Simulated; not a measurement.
# InGa2: candidate structures

Aim: relax 2 candidate structures of InGa2 by the same steps and rank them by energy.

Computed with an electronic-structure code (DFT PBE, scalar-relativistic, plane waves, PAW, unless a step's input says otherwise).

**1. The system as given**

Symmetry: P4/nmm, No. 129, tetragonal system. Conventional cell: a = 4.160 Å, b = 4.160 Å, c = 6.347 Å, α = 90.00°, β = 90.00°, γ = 90.00°. In (site symmetry 4mm) has 9 Ga at 2.73 to 2.95 Å as nearest neighbours. Ga (site symmetry -4m2) is surrounded by 8 Ga at 2.70 to 2.94 Å and 4 In at 2.82 Å. Ga (site symmetry 4mm) has 4 Ga at 2.70 Å and 5 In at 2.73 to 2.95 Å as nearest neighbours.

As a file:

```
In Ga
1.0
     4.15997    0.00000    0.00000
     0.00000    4.15997    0.00000
     0.00000    0.00000    6.34729
In Ga
2 4
Direct
  0.00000 0.50000 0.70000
  0.50000 0.00000 0.30000
  0.00000 0.00000 0.00000
  0.50000 0.50000 0.00000
  0.00000 0.50000 0.27000
  0.50000 0.00000 0.73000
```

This is candidate A: Cu2Sb type (P4/nmm, No. 129).

**2. A first look at the start (candidate A)**

The input, input.yaml:

```yaml
crystal:
  lattice:
    - [4.1599689472, 0.0, 0.0]
    - [0.0, 4.1599689472, 0.0]
    - [0.0, 0.0, 6.3472872889]
  atoms:
    - { symbol: In, position: [0.0, 0.5, 0.7] }
    - { symbol: In, position: [0.5, 0.0, 0.3] }
    - { symbol: Ga, position: [0.0, 0.0, 0.0] }
    - { symbol: Ga, position: [0.5, 0.5, 0.0] }
    - { symbol: Ga, position: [0.0, 0.5, 0.27] }
    - { symbol: Ga, position: [0.5, 0.0, 0.73] }
basis:
  ecutwfc: 420
kpoints:
  mp_grid: { grid: [4, 4, 4] }
hamiltonian:
  xc: pbe
scf:
  occupations: { method: gaussian, width: 0.1 }
  lower_state_search: "off"
output:
  forces: true
  stress: true
  eigenvalues: true
```

Started as:

```
$ dft run input.yaml --threads 1 --pin off --max-ram 2560MiB --backend cpu --events-out ev --progress --plain --runs-dir out
```

What it wrote, shortened:

```text
Warning: RAYON_NUM_THREADS=1 ignored (pool sized by the plan → 1); use --threads N
[...]
Pseudopotentials: kind: paw
Pseudopotential: In, paw, valence charge 13, recommended cutoff 420 eV (normal), In.paw
Pseudopotential: Ga, paw, valence charge 13, recommended cutoff 420 eV (normal), Ga.paw
Functional definition: PBE
[...]
Crystal: 6 atoms, lattice volume = 109.842 Å³
Basis set: ecut = 420 eV, 2165 PW (Γ), exchange–correlation on 60×60×90 points (8 copies of the dense FFT grid, shifted against one another)
Bands: 47, of which v1, the nominal top of the filled ones, is band 39 counted from 1 (38 counted from 0)
Symmetry: 16 space group operations
Space group: P4/nmm (ITA 129), of the structure as read, at distance tolerance 4.8e-5 Å
[...]
SCF converged after 9 iterations
Free energy (F): -26326.328791 eV
[...]
E sigma→0 (E₀):  -26326.319362 eV
Entropy (-TS):   -0.018857 eV (-3.143 meV/atom)
Fermi energy:    12.173294 eV
[...]
--- Forces (eV/Å), atoms counted from 1 ---
  atom   1  In     0.00000000     0.00000000    -1.02376946
  atom   2  In     0.00000000     0.00000000     1.02376946
  atom   3  Ga     0.00000000     0.00000000    -0.00000000
  atom   4  Ga     0.00000000     0.00000000    -0.00000000
  atom   5  Ga     0.00000000     0.00000000     0.09441468
  atom   6  Ga     0.00000000     0.00000000    -0.09441468
[...]
--- Stress (GPa, compression-positive) ---
       17.431431       0.000000       0.000000
        0.000000      17.431431       0.000000
        0.000000       0.000000      11.970221
  P = ⅓ Tr σ = 15.6110 GPa (156.110 kbar)
--- Band table (eV; the first three rows and the last of 18) ---
[...]
```

Run time: 7.5 s. Hardware: 1 thread of Arm Neoverse V1, shared host; peak memory 0.39 GiB.

The probe gives pressure 15.6 GPa, largest force 1.02 eV/Å, gap on this mesh none (metal). Stress or forces are large, so a loose relaxation on a coarse mesh comes first.

**3. Coarse relaxation (candidate A)**

Changes to input.yaml since step 2:

```diff
@@ -25 +25,6 @@
   eigenvalues: true
+relax:
+  adjacent_minimum: "off"
+  f_tol: 0.04
+  max_steps: 70
+  cell: { stress_tol: 0.4 }
```

Started as:

```
$ dft run input.yaml --threads 1 --pin off --max-ram 2560MiB --backend cpu --events-out ev --progress --plain --runs-dir out
```

What it wrote:

```text
Warning: RAYON_NUM_THREADS=1 ignored (pool sized by the plan → 1); use --threads N
Engine: dft, aarch64-unknown-linux-gnu
[... 4 set-up lines as earlier in the session ...]
  parameter kappa = 0.804
  parameter beta = 0.06672455060314922
  exchange = pbe_x(kappa = kappa, mu = beta*pi^2/3)
  correlation = pbe_c(beta = beta)
Crystal: 6 atoms, lattice volume = 109.842 Å³
Basis set: ecut = 420 eV, 2165 PW (Γ), exchange–correlation on 60×60×90 points (8 copies of the dense FFT grid, shifted against one another)
Bands: 47, of which v1, the nominal top of the filled ones, is band 39 counted from 1 (38 counted from 0)
[... 2 set-up lines as earlier in the session ...]
k-points: 18 of 64
Non-local potential: In, projectors of the file, l = 0: 2, l = 1: 2, l = 2: 2, l = 3: 2
Non-local potential: Ga, projectors of the file, l = 0: 2, l = 1: 2, l = 2: 3, l = 3: 1
PAW form: soft (Blöchl's): semilocal exchange-correlation on the pseudo side does not see the compensation charge
PAW one-centre angular grid: In, 590 points (default); XC on 64 Gauss nodes
PAW one-centre angular grid: Ga, 590 points (default); XC on 64 Gauss nodes
Initial density: superposition of atomic densities (neutral atoms: chi_scale 0, normalization atom), corrected by the library's trained network
Initial wavefunctions: pseudopotential atomic-orbital guess
Functional: x = pbe(κ = 0.804, μ = 0.2195149727645171), c = pbe(β = 0.06672455060314922)
SCF iter   1: F=—  HF=-26326.336149 eV  |F-HF|=—  |Δ(HF+E_count)|=         —  Δρ=2.72e-3  dr2=2.71e-2  ethr=1.77e-3  ⟨swp⟩=6.2  Hψ=3221  notcnv=0  defer=3
preconditioner: auto → Kerker (q_TF=auto, 2.577 Å⁻¹)  [metal: Δε(μ)=0.064 eV  Ē_g=15.944 eV  σ=0.100 eV  W_gap=0.34  n_scr=36 (ndim 8)  ℏωp=31.3 eV  f_vac=0.000  D(μ)=3.83/eV (n_scr^D=36)]
SCF iter   2: F=—  HF=-26326.331356 eV  |F-HF|=—  |Δ(HF+E_count)|=   4.79e-3  Δρ=1.77e-3  dr2=1.45e-2  ethr=3.48e-5  ⟨swp⟩=1.2  Hψ=994  notcnv=0  defer=4
SCF iter   3: F=—  HF=-26326.329801 eV  |F-HF|=—  |Δ(HF+E_count)|=   1.55e-3  Δρ=1.15e-3  dr2=1.81e-3  ethr=1.86e-5  ⟨swp⟩=2.1  Hψ=1516  notcnv=0  defer=4
SCF iter   4: F=—  HF=-26326.328807 eV  |F-HF|=—  |Δ(HF+E_count)|=   9.94e-4  Δρ=3.95e-4  dr2=2.12e-4  ethr=2.32e-6  ⟨swp⟩=2.0  Hψ=1507  notcnv=0  defer=4
SCF iter   5: F=—  HF=-26326.328814 eV  |F-HF|=—  |Δ(HF+E_count)|=   6.21e-6  Δρ=2.04e-4  dr2=4.77e-5  ethr=2.72e-7  ⟨swp⟩=2.0  Hψ=1513  notcnv=0  defer=4
SCF iter   6: F=—  HF=-26326.328788 eV  |F-HF|=—  |Δ(HF+E_count)|=   2.53e-5  Δρ=9.62e-5  dr2=8.44e-6  ethr=6.12e-8  ⟨swp⟩=3.0  Hψ=1530  notcnv=0  defer=4
SCF iter   7: F=—  HF=-26326.328792 eV  |F-HF|=—  |Δ(HF+E_count)|=   3.54e-6  Δρ=4.46e-5  dr2=1.52e-6  ethr=1.08e-8  ⟨swp⟩=2.0  Hψ=1517  notcnv=0  defer=4
SCF iter   8: F=—  HF=-26326.328791 eV  |F-HF|=—  |Δ(HF+E_count)|=   1.13e-6  Δρ=1.27e-5  dr2=1.36e-7  ethr=1.94e-9  ⟨swp⟩=2.0  Hψ=1517  notcnv=0  defer=4
SCF iter   9: F=-26326.328791 eV  HF=-26326.328791 eV  |F-HF|=3.88e-9  |Δ(HF+E_count)|=   7.18e-8  Δρ=3.14e-6  dr2=1.08e-8  ethr=1.28e-10  ⟨swp⟩=8.8  Hψ=3742  notcnv=0
SCF 1 converged in 9 iterations: F = -26326.328791 eV  dr2 = 1.08e-8
relax step   1: F+E_penalty+E_count = -26326.32879087 eV  Δ(F+E_penalty+E_count) = +0.000e0 eV  max|allowed force component| = 1.024e0 eV/Å  Δτ_max = 0.0000 Å  P = +15.611 GPa  Ω = 109.842 Å³  (9 SCF iters, dr2 threshold 1.00e-7 eV, accepted)
Crystal: 6 atoms, lattice volume = 124.201 Å³
Basis set: ecut = 420 eV, 2421 PW (Γ), exchange–correlation on 60×60×90 points (8 copies of the dense FFT grid, shifted against one another)
Initial density: handed on by an earlier stage of this run
Initial wavefunctions: those handed on with the density
iter 1 solved again at ethr=6.73e-5 eV; its pass at ethr=3.10e-3 eV (dr2=5.25e-2 eV) is discarded
SCF iter   1: F=—  HF=-26327.328429 eV  |F-HF|=—  |Δ(HF+E_count)|=         —  Δρ=5.53e-3  dr2=5.21e-2  ethr=6.73e-5  ⟨swp⟩=1.4  Hψ=5119  notcnv=0
preconditioner: auto → Kerker (q_TF=auto, 2.525 Å⁻¹)  [metal: Δε(μ)=0.016 eV  Ē_g=15.541 eV  σ=0.100 eV  W_gap=0.09  n_scr=36 (ndim 8)  ℏωp=29.4 eV  f_vac=0.006  D(μ)=7.45/eV (n_scr^D=74)]
SCF iter   2: F=—  HF=-26327.320894 eV  |F-HF|=—  |Δ(HF+E_count)|=   7.54e-3  Δρ=3.29e-3  dr2=2.01e-2  ethr=6.68e-5  ⟨swp⟩=1.0  Hψ=846  notcnv=0
SCF iter   3: F=—  HF=-26327.319032 eV  |F-HF|=—  |Δ(HF+E_count)|=   1.86e-3  Δρ=9.61e-4  dr2=1.25e-3  ethr=2.58e-5  ⟨swp⟩=2.1  Hψ=1540  notcnv=0
SCF iter   4: F=—  HF=-26327.318317 eV  |F-HF|=—  |Δ(HF+E_count)|=   7.15e-4  Δρ=5.65e-4  dr2=3.52e-4  ethr=1.61e-6  ⟨swp⟩=2.0  Hψ=1546  notcnv=0
SCF iter   5: F=—  HF=-26327.318314 eV  |F-HF|=—  |Δ(HF+E_count)|=   2.79e-6  Δρ=1.74e-4  dr2=6.64e-5  ethr=4.52e-7  ⟨swp⟩=2.0  Hψ=1523  notcnv=0
SCF iter   6: F=—  HF=-26327.318326 eV  |F-HF|=—  |Δ(HF+E_count)|=   1.23e-5  Δρ=5.80e-5  dr2=8.96e-6  ethr=8.51e-8  ⟨swp⟩=2.0  Hψ=965  notcnv=0
SCF iter   7: F=—  HF=-26327.318329 eV  |F-HF|=—  |Δ(HF+E_count)|=   2.70e-6  Δρ=1.97e-5  dr2=9.69e-7  ethr=1.15e-8  ⟨swp⟩=2.0  Hψ=1510  notcnv=0
SCF iter   8: F=-26327.318329 eV  HF=-26327.318329 eV  |F-HF|=3.94e-7  |Δ(HF+E_count)|=   2.94e-7  Δρ=1.17e-5  dr2=1.20e-7  ethr=7.69e-10  ⟨swp⟩=7.9  Hψ=3948  notcnv=0
the search or the solves at the SCF's close seem to have found levels that the self-consistency loop had missed (the run counts 1). By its estimate they hold under 1e-12 electrons; where the run keeps them, the occupations were computed again with them
SCF 2 converged in 8 iterations: F = -26327.318329 eV  dr2 = 1.20e-7
relax step   2: F+E_penalty+E_count = -26327.31832901 eV  Δ(F+E_penalty+E_count) = -9.895e-1 eV  max|allowed force component| = 3.666e-1 eV/Å  Δτ_max = 0.0824 Å  P = +4.670 GPa  Ω = 124.201 Å³  energy of the carried Pulay correction = -5.479e-3 eV  (8 SCF iters, dr2 threshold 6.00e-7 eV, accepted)
Crystal: 6 atoms, lattice volume = 133.408 Å³
Basis set: ecut = 420 eV, 2589 PW (Γ), exchange–correlation on 60×60×90 points (8 copies of the dense FFT grid, shifted against one another)
iter 1 solved again at ethr=1.90e-5 eV; its pass at ethr=3.10e-3 eV (dr2=1.48e-2 eV) is discarded
SCF iter   1: F=—  HF=-26327.591206 eV  |F-HF|=—  |Δ(HF+E_count)|=         —  Δρ=4.05e-3  dr2=1.50e-2  ethr=1.90e-5  ⟨swp⟩=1.6  Hψ=5657  notcnv=0
preconditioner: auto → Kerker (q_TF=auto, 2.495 Å⁻¹)  [metal: Δε(μ)=0.088 eV  Ē_g=15.273 eV  σ=0.100 eV  W_gap=0.45  n_scr=36 (ndim 8)  ℏωp=28.4 eV  f_vac=0.009  D(μ)=2.89/eV (n_scr^D=20)]
SCF iter   2: F=—  HF=-26327.589978 eV  |F-HF|=—  |Δ(HF+E_count)|=   1.23e-3  Δρ=2.41e-3  dr2=6.53e-3  ethr=1.90e-5  ⟨swp⟩=1.0  Hψ=846  notcnv=0
SCF iter   3: F=—  HF=-26327.589450 eV  |F-HF|=—  |Δ(HF+E_count)|=   5.27e-4  Δρ=3.48e-4  dr2=1.45e-4  ethr=8.38e-6  ⟨swp⟩=2.9  Hψ=1564  notcnv=0
SCF iter   4: F=—  HF=-26327.589363 eV  |F-HF|=—  |Δ(HF+E_count)|=   8.70e-5  Δρ=2.94e-4  dr2=6.45e-5  ethr=1.86e-7  ⟨swp⟩=3.4  Hψ=1862  notcnv=0
SCF iter   5: F=—  HF=-26327.589373 eV  |F-HF|=—  |Δ(HF+E_count)|=   9.76e-6  Δρ=8.55e-5  dr2=1.37e-5  ethr=8.26e-8  ⟨swp⟩=2.0  Hψ=1522  notcnv=0
SCF iter   6: F=—  HF=-26327.589376 eV  |F-HF|=—  |Δ(HF+E_count)|=   3.51e-6  Δρ=2.29e-5  dr2=2.16e-6  ethr=1.75e-8  ⟨swp⟩=2.0  Hψ=960  notcnv=0
SCF iter   7: F=-26327.589377 eV  HF=-26327.589377 eV  |F-HF|=1.07e-7  |Δ(HF+E_count)|=   4.98e-7  Δρ=8.96e-6  dr2=2.59e-7  ethr=7.69e-10  ⟨swp⟩=7.9  Hψ=4555  notcnv=0
SCF 3 converged in 7 iterations: F = -26327.589377 eV  dr2 = 2.59e-7
relax step   3: F+E_penalty+E_count = -26327.58937687 eV  Δ(F+E_penalty+E_count) = -2.710e-1 eV  max|allowed force component| = 1.684e-1 eV/Å  Δτ_max = 0.0941 Å  P = +1.003 GPa  Ω = 133.408 Å³  energy of the carried Pulay correction = -8.654e-3 eV  (7 SCF iters, dr2 threshold 6.00e-7 eV, accepted)
[... 11 lines left out ...]
relax step   4: F+E_penalty+E_count = -26327.60579253 eV  Δ(F+E_penalty+E_count) = -1.642e-2 eV  max|allowed force component| = 7.515e-2 eV/Å  Δτ_max = 0.0310 Å  P = +0.103 GPa  Ω = 135.776 Å³  energy of the carried Pulay correction = -9.432e-3 eV  (6 SCF iters, dr2 threshold 6.00e-7 eV, accepted)
[... 11 lines left out ...]
relax step   5: F+E_penalty+E_count = -26327.61081359 eV  Δ(F+E_penalty+E_count) = -5.021e-3 eV  max|allowed force component| = 4.897e-2 eV/Å  Δτ_max = 0.0277 Å  P = +0.091 GPa  Ω = 135.773 Å³  energy of the carried Pulay correction = -9.431e-3 eV  (6 SCF iters, dr2 threshold 3.53e-7 eV, accepted)
[... 13 lines left out ...]
relax step   6: F+E_penalty+E_count = -26327.61453159 eV  Δ(F+E_penalty+E_count) = -3.718e-3 eV  max|allowed force component| = 4.978e-2 eV/Å  Δτ_max = 0.0551 Å  P = +0.079 GPa  Ω = 135.923 Å³  energy of the carried Pulay correction = -9.480e-3 eV  (8 SCF iters, dr2 threshold 1.50e-7 eV, accepted)
[... 12 lines left out ...]
relax step   7: F+E_penalty+E_count = -26327.61532033 eV  Δ(F+E_penalty+E_count) = -7.887e-4 eV  max|allowed force component| = 3.971e-3 eV/Å  Δτ_max = 0.0236 Å  P = -0.027 GPa  Ω = 136.247 Å³  energy of the carried Pulay correction = -9.585e-3 eV  (7 SCF iters, dr2 threshold 1.55e-7 eV, accepted)
Basis set: ecut = 420 eV, 2693 PW (Γ), exchange–correlation on 64×64×90 points (8 copies of the dense FFT grid, shifted against one another)
Initial wavefunctions: pseudopotential atomic-orbital guess (no wavefunctions were taken with the density)
iter 1 solved again at ethr=4.05e-7 eV; its pass at ethr=3.10e-3 eV (dr2=3.16e-4 eV) is discarded
SCF iter   1: F=—  HF=-26327.599619 eV  |F-HF|=—  |Δ(HF+E_count)|=         —  Δρ=2.12e-3  dr2=1.60e-4  ethr=4.05e-7  ⟨swp⟩=2.2  Hψ=4724  notcnv=0
preconditioner: auto → Kerker (q_TF=auto, 2.486 Å⁻¹)  [metal: Δε(μ)=0.055 eV  Ē_g=15.158 eV  σ=0.100 eV  W_gap=0.29  n_scr=36 (ndim 8)  ℏωp=28.1 eV  f_vac=0.005  D(μ)=3.19/eV (n_scr^D=20)]
SCF iter   2: F=—  HF=-26327.622526 eV  |F-HF|=—  |Δ(HF+E_count)|=   2.29e-2  Δρ=1.08e-3  dr2=4.62e-5  ethr=2.06e-7  ⟨swp⟩=2.0  Hψ=1554  notcnv=0
SCF iter   3: F=—  HF=-26327.629702 eV  |F-HF|=—  |Δ(HF+E_count)|=   7.18e-3  Δρ=2.78e-4  dr2=3.03e-6  ethr=5.92e-8  ⟨swp⟩=2.0  Hψ=1548  notcnv=0
SCF iter   4: F=—  HF=-26327.630205 eV  |F-HF|=—  |Δ(HF+E_count)|=   5.03e-4  Δρ=1.58e-5  dr2=4.78e-7  ethr=3.88e-9  ⟨swp⟩=2.0  Hψ=1549  notcnv=0
SCF iter   5: F=—  HF=-26327.630205 eV  |F-HF|=—  |Δ(HF+E_count)|=   2.21e-7  Δρ=5.91e-6  dr2=1.19e-7  ethr=6.13e-10  ⟨swp⟩=2.4  Hψ=1557  notcnv=0
SCF iter   6: F=—  HF=-26327.630205 eV  |F-HF|=—  |Δ(HF+E_count)|=   4.99e-9  Δρ=4.01e-6  dr2=5.33e-8  ethr=1.52e-10  ⟨swp⟩=1.0  Hψ=846  notcnv=0
SCF iter   7: F=—  HF=-26327.630205 eV  |F-HF|=—  |Δ(HF+E_count)|=   9.16e-9  Δρ=1.93e-6  dr2=1.51e-8  ethr=6.84e-11  ⟨swp⟩=1.6  Hψ=864  notcnv=0
SCF iter   8: F=—  HF=-26327.630205 eV  |F-HF|=—  |Δ(HF+E_count)|=  8.95e-10  Δρ=1.16e-6  dr2=5.99e-9  ethr=1.93e-11  ⟨swp⟩=2.6  Hψ=1579  notcnv=0
SCF iter   9: F=-26327.630205 eV  HF=-26327.630205 eV  |F-HF|=1.42e-10  |Δ(HF+E_count)|=  2.33e-10  Δρ=4.51e-7  dr2=6.33e-10  ethr=4.92e-12  ⟨swp⟩=4.1  Hψ=2818  notcnv=0
SCF 8 converged in 9 iterations: F = -26327.630205 eV  dr2 = 6.33e-10
relax step   8: F+E_penalty+E_count = -26327.63020513 eV  Δ(F+E_penalty+E_count) = -1.488e-2 eV  max|allowed force component| = 4.796e-3 eV/Å  Δτ_max = 0.0000 Å  P = +0.145 GPa  Ω = 136.247 Å³  stress off target by 2.15e-1 GPa  SCF on the basis re-selected at this cell (its energy is not comparable with the rows above)  (9 SCF iters)
basis re-selected at this cell: Δ(F+E_penalty+E_count) = -1.488e-2 eV, ΔP = +0.172 GPa vs the last step (what re-selecting the basis moved, of the pressure what is left beyond the Pulay correction that the steps carried, after the strain that the cell walked since its last selection, with what the two solves' SCF thresholds leave and, on support functions, any second-order correction that the steps lacked; it is no measure of the basis error at this ecutwfc). The dense FFT grid was sized anew with the basis: this SCF ran on 32×32×45 points, the steps before it on 30×30×45, so part of this shift can come from that change (see relax.cell in the input reference). This SCF's stress stands 2.15e-1 GPa from its target on what of the cell is left free (relax.cell.stress_tol is 4.00e-1 GPa) and its largest allowed force component is 4.80e-3 eV/Å (relax.f_tol is 4.00e-2 eV/Å): within both
SCF converged after 9 iterations
Free energy (F): -26327.630205 eV
Harris-Foulkes:  -26327.630205 eV  (|F-HF|=1.42e-10)
Internal energy: -26327.614229 eV  (E = F + TS)
E sigma→0 (E₀):  -26327.622217 eV
Entropy (-TS):   -0.015976 eV (-2.663 meV/atom)
Fermi energy:    9.005610 eV
--- Per-component energies (eV) ---
  E_band       = -252.020653
  E_kinetic    = 940.555678
  E_local      = -10212.977134  (includes V_loc(G=0)·N_el)
  E_nonlocal   = 2421.345367
  E_hartree    = 4626.171739
  E_xc         = -708.699735
  E_vxc        = -431.481773  (∫ρ·V_xc dr)
  E_paw        = -16247.219952  (= ΣΔE_a)
  E_vpaw       = -2221.807345  (= ΣTr[D̂ρ^β])
  E_aug_tail   = -0.000396  (compensation charges beyond the density's cutoff)
  E_ewald      = -7146.789795
  E_smearing   = -0.015976  (= −TS)
  E_closure    = -0.000000  (closes the sum)
  Σ components = -26327.630205   (vs F -26327.630205, Δ=0.00e0)
--- Forces (eV/Å), atoms counted from 1 ---
  atom   1  In     0.00000000     0.00000000     0.00479586
  atom   2  In     0.00000000     0.00000000    -0.00479586
  atom   3  Ga     0.00000000     0.00000000    -0.00000000
  atom   4  Ga     0.00000000     0.00000000     0.00000000
  atom   5  Ga     0.00000000     0.00000000     0.00230035
  atom   6  Ga     0.00000000     0.00000000    -0.00230035
  max |Σ_I F_I| component: 0.00e0 eV/Å
--- Stress (GPa, compression-positive) ---
        0.109238       0.000000       0.000000
        0.000000       0.109238       0.000000
        0.000000       0.000000       0.215485
  P = ⅓ Tr σ = 0.1447 GPa (1.447 kbar)
--- Band table (eV; the first three rows and the last of 18) ---
  k-point 0: bands = ["-5.9463", "-5.9277", "-5.9229", "-5.9026", "-5.9026", "-5.8550", "-5.8496", "-5.8379", "-5.8379", "-5.7925", "-5.7246", "-5.7030", "-5.7030", "-5.6969", "-5.6791", "-5.6791", "-5.6757", "-5.6504", "-5.6481", "-5.6385", "-5.4612", "-5.4507", "-5.4404", "-5.4303", "-5.4109", "-5.4109", "-5.4031", "-5.3631", "-5.3631", "-5.3509", "-1.3563", "2.3167", "3.3378", "5.7358", "5.9312", "6.3356", "6.3356", "8.5670", "9.6442", "10.0344", "10.0344", "11.1816", "11.5663", "11.5663", "12.6779", "12.6779", "13.3731"]
  k-point 1: bands = ["-5.9424", "-5.9202", "-5.9202", "-5.9018", "-5.9003", "-5.8544", "-5.8461", "-5.8404", "-5.8404", "-5.8013", "-5.7537", "-5.6922", "-5.6911", "-5.6771", "-5.6771", "-5.6550", "-5.6550", "-5.6539", "-5.6511", "-5.6385", "-5.4596", "-5.4481", "-5.4395", "-5.4305", "-5.4202", "-5.4202", "-5.4027", "-5.3854", "-5.3854", "-5.3550", "-1.2156", "1.2572", "4.8515", "5.9418", "5.9801", "6.5081", "6.5081", "7.5153", "9.1536", "9.1536", "10.3987", "10.9335", "11.3208", "12.3731", "12.3731", "13.2801", "13.2801"]
  k-point 2: bands = ["-5.9381", "-5.9336", "-5.9336", "-5.8722", "-5.8583", "-5.8540", "-5.8452", "-5.8452", "-5.8424", "-5.8099", "-5.7993", "-5.7133", "-5.6881", "-5.6599", "-5.6518", "-5.6477", "-5.6477", "-5.6385", "-5.6309", "-5.6309", "-5.4581", "-5.4453", "-5.4386", "-5.4308", "-5.4242", "-5.4242", "-5.4185", "-5.4185", "-5.4022", "-5.3590", "-1.0204", "0.6245", "5.9525", "6.2579", "6.2629", "6.7447", "6.7447", "7.5719", "7.9187", "8.5206", "8.5206", "10.7357", "12.7002", "12.7002", "13.0401", "14.3425", "14.4788"]
  k-point 17: bands = ["-5.8939", "-5.8939", "-5.8840", "-5.8840", "-5.8784", "-5.8784", "-5.8658", "-5.8658", "-5.7722", "-5.7722", "-5.7257", "-5.7257", "-5.6937", "-5.6937", "-5.6869", "-5.6869", "-5.6691", "-5.6691", "-5.6039", "-5.6039", "-5.4877", "-5.4877", "-5.4307", "-5.4307", "-5.4288", "-5.4288", "-5.4177", "-5.4177", "-5.3931", "-5.3931", "2.6151", "2.6151", "2.7324", "2.7324", "3.8162", "3.8162", "5.6029", "5.6029", "10.5140", "10.5140", "11.1129", "11.1129", "11.8510", "11.8510", "12.4559", "12.4559", "15.9890"]
--- Relaxed structure (7 steps of the walk, 7 accepted, 1 SCFs on fresh bases) ---
  F+E_penalty+E_count = -26327.63020513 eV   max|allowed force component| = 4.796e-3 eV/Å   (the final SCF, on the basis selected at the relaxed cell)
  cell:  # Å, volume = 136.2474 Å³
    - [4.569884918631419, 1.756563128682983e-33, 0.0]
    - [1.756563128682983e-33, 4.569884918631419, 0.0]
    - [0.0, 0.0, 6.524055409278329]
  atoms:
    - { symbol: In, position: [-1.7722970199861281e-35, 0.5, 0.6716390915002839] }
    - { symbol: In, position: [0.5, -2.41128846256612e-37, 0.3283609084997158] }
    - { symbol: Ga, position: [-6.872172118313556e-36, 2.6524173088227748e-36, 2.733015534069892e-19] }
    - { symbol: Ga, position: [0.5, 0.5, 2.733015534069892e-19] }
    - { symbol: Ga, position: [2.1339902893710504e-35, 0.5, 0.23609762168603204] }
    - { symbol: Ga, position: [0.5, -3.134675001335999e-36, 0.7639023783139678] }
```

Wall time 67 s (1 thread of Arm Neoverse V1, shared host); peak memory 0.43 GiB.

The steps of the relaxation:

```
step  E - E(step 1) (eV/cell)  largest force component (eV/Å)  pressure (GPa)  volume (Å³)
   1                   0.0000                          1.0238           15.61       109.84
   2                  -0.9895                          0.3666            4.67       124.20
   3                  -1.2606                          0.1684            1.00       133.41
   4                  -1.2770                          0.0752            0.10       135.78
   5                  -1.2820                          0.0490            0.09       135.77
   6                  -1.2857                          0.0498            0.08       135.92
   7                  -1.2865                          0.0040           -0.03       136.25
   8                  -1.3014                          0.0048            0.14       136.25
```

Step 1 is the start. Step 8 repeats the geometry before it on a plane-wave basis chosen anew for that cell, so its energy need not be comparable with the rows above.

|  | before | after | change |
| --- | --- | --- | --- |
| a (Å) | 4.160 | 4.570 | +9.9 % |
| b (Å) | 4.160 | 4.570 | +9.9 % |
| c (Å) | 6.347 | 6.524 | +2.8 % |
| volume (Å³/atom) | 18.31 | 22.71 | +24.0 % |
| shortest distance (Å) | 2.695 | 2.756 | +2.2 % |
| space group (0.01 Å) | P4/nmm | P4/nmm | same |

The run keeps the 16 symmetry operations of the start, so it could not have lowered the symmetry.

[end of part 1 of 3]
